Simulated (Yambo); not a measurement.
Here is a Yambo 5.3.0 calculation.

g0w00.in

```
gw0
dyson
el_el_corr
rim_cut
HF_and_locXC
ppa
em1d
RandQpts= 1000000
RandGvec= 50 RL
EXXRLvcs= 82 Ry
VXCRLvcs= 82 Ry
Chimod= "HARTREE"
% BndsRnXp
 1 | 75 |
%
NGsBlkXp= 12 Ry
% LongDrXp
 1 | 1 | 1 |
%
PPAPntXp= 27.21138 eV
% GbndRnge
 1 | 75 |
%
GTermKind= "BG"
DysSolver= "n"
ExtendOut
% QPkrange
 1 | 1 | 13 | 18 |
 2 | 2 | 13 | 18 |
 10 | 10 | 13 | 18 |
%
```

The input scf.in:

```
&CONTROL
  calculation = 'scf'
  prefix = 'pwscf'
  outdir = './tmp'
  pseudo_dir = './pseudo'
/
&SYSTEM
  ibrav = 0
  nat = 3
  ntyp = 2
  ecutwfc = 82
  nbnd = 22
  occupations = 'smearing'
  smearing = 'fd'
  degauss = 0.00367493
  force_symmorphic = .true.
/
&ELECTRONS
  conv_thr = 6d-10
  electron_maxstep = 120
  mixing_beta = 0.5
/
ATOMIC_SPECIES
Ta   180.9479 Ta.upf
C     12.0110 C.upf
CELL_PARAMETERS angstrom
   3.1059000000    0.0000000000    0.0000000000
  -1.5529500000    2.6897883016    0.0000000000
   0.0000000000    0.0000000000    4.9464000000
ATOMIC_POSITIONS crystal
Ta     0.6666666667    0.3333333333    0.7479900000
Ta     0.3333333333    0.6666666667    0.2520100000
C      0.0000000000    0.0000000000    0.0000000000
K_POINTS automatic
12 12 6 0 0 0
```

Contents of nscf.in:

```
&CONTROL
  calculation = 'nscf'
  prefix = 'pwscf'
  outdir = './tmp'
  pseudo_dir = './pseudo'
/
&SYSTEM
  ibrav = 0
  nat = 3
  ntyp = 2
  ecutwfc = 82
  nbnd = 75
  occupations = 'smearing'
  smearing = 'fd'
  degauss = 0.00367493
  force_symmorphic = .true.
/
&ELECTRONS
  conv_thr = 1d-08
  diago_full_acc = .true.
  diago_thr_init = 1d-06
/
ATOMIC_SPECIES
Ta   180.9479 Ta.upf
C     12.0110 C.upf
CELL_PARAMETERS angstrom
   3.1059000000    0.0000000000    0.0000000000
  -1.5529500000    2.6897883016    0.0000000000
   0.0000000000    0.0000000000    4.9464000000
ATOMIC_POSITIONS crystal
Ta     0.6666666667    0.3333333333    0.7479900000
Ta     0.3333333333    0.6666666667    0.2520100000
C      0.0000000000    0.0000000000    0.0000000000
K_POINTS automatic
3 3 4 0 0 0
```

Potentials or basis: PseudoDojo 0.4.1 SR PBEsol standard.

Launch:

```sh
$ OMP_NUM_THREADS=1 pw.x -in scf.in > scf.out
$ OMP_NUM_THREADS=1 pw.x -in nscf.in > nscf.out
$ cd tmp/pwscf.save; p2y; mv SAVE ../..; cd ../..
$ OMP_NUM_THREADS=1 yambo
$ OMP_NUM_THREADS=1 yambo -F g0w00.in -J g0w00 -C g0w00_out
```

Predict the band gap on the k mesh, mean-field level.

none (metal or under the smearing width).

Quasiparticle terms (eV):
```
               k point  band  Kohn-Sham level     Vxc      Σx     Σc     Z  result
 (0.000, 0.000, 0.000)    13            -3.08  -12.60  -15.81   2.64  0.79   -3.53
 (0.000, 0.000, 0.000)    14            -0.08  -15.03  -14.17  -0.55  0.80    0.17
 (0.000, 0.000, 0.000)    15             0.45  -15.23  -10.80  -3.91  0.80    0.87
 (0.000, 0.000, 0.000)    16             0.45  -15.23  -10.80  -3.91  0.80    0.87
 (0.000, 0.000, 0.000)    17             1.07  -15.66  -10.56  -4.52  0.80    1.54
 (0.000, 0.000, 0.000)    18             1.07  -15.66  -10.56  -4.52  0.80    1.54
 (0.000, 0.000, 0.250)    13            -2.70  -12.99  -15.57   2.20  0.79   -3.00
 (0.000, 0.000, 0.250)    14            -0.67  -14.62  -14.70   0.24  0.80   -0.55
 (0.000, 0.000, 0.250)    15             0.00  -14.95  -12.13  -2.44  0.80    0.30
 (0.000, 0.000, 0.250)    16             0.00  -14.95  -12.13  -2.44  0.80    0.31
 (0.000, 0.000, 0.250)    17             1.73  -15.92  -10.62  -4.70  0.80    2.22
 (0.000, 0.000, 0.250)    18             1.73  -15.92  -10.62  -4.70  0.80    2.22
(0.000, 0.333, -0.250)    13            -3.08  -13.69  -14.82   1.20  0.80   -3.03
(0.000, 0.333, -0.250)    14            -1.71  -13.34  -14.93   1.39  0.80   -1.87
(0.000, 0.333, -0.250)    15            -0.51  -13.75  -14.81   0.89  0.80   -0.65
(0.000, 0.333, -0.250)    16             2.29  -15.50  -10.31  -4.67  0.80    2.71
(0.000, 0.333, -0.250)    17             2.45  -15.24   -9.61  -5.19  0.79    2.80
(0.000, 0.333, -0.250)    18             2.92  -16.08  -10.03  -5.47  0.79    3.38
```

Caveat: the k mesh is coarse (spacing up to 0.78 Å⁻¹), so the values aren't converged; the plasmon-pole model is rough for a metal; the screening block or the number of bands is too small for a converged GW gap; the ground state has no gap, which makes the many-body step unreliable; this version prints the column dSc/dw multiplied by 27.2; the terminator is approximate in this version, by hundredths of an eV. The run has no spin-orbit coupling, so splittings on Ta are missing.

Timing: the Yambo run behind this (3 atoms in its input) took 4.2 min (wall time) on one thread of Arm Neoverse V1. The host was shared with other jobs. The ground-state run before it isn't counted.
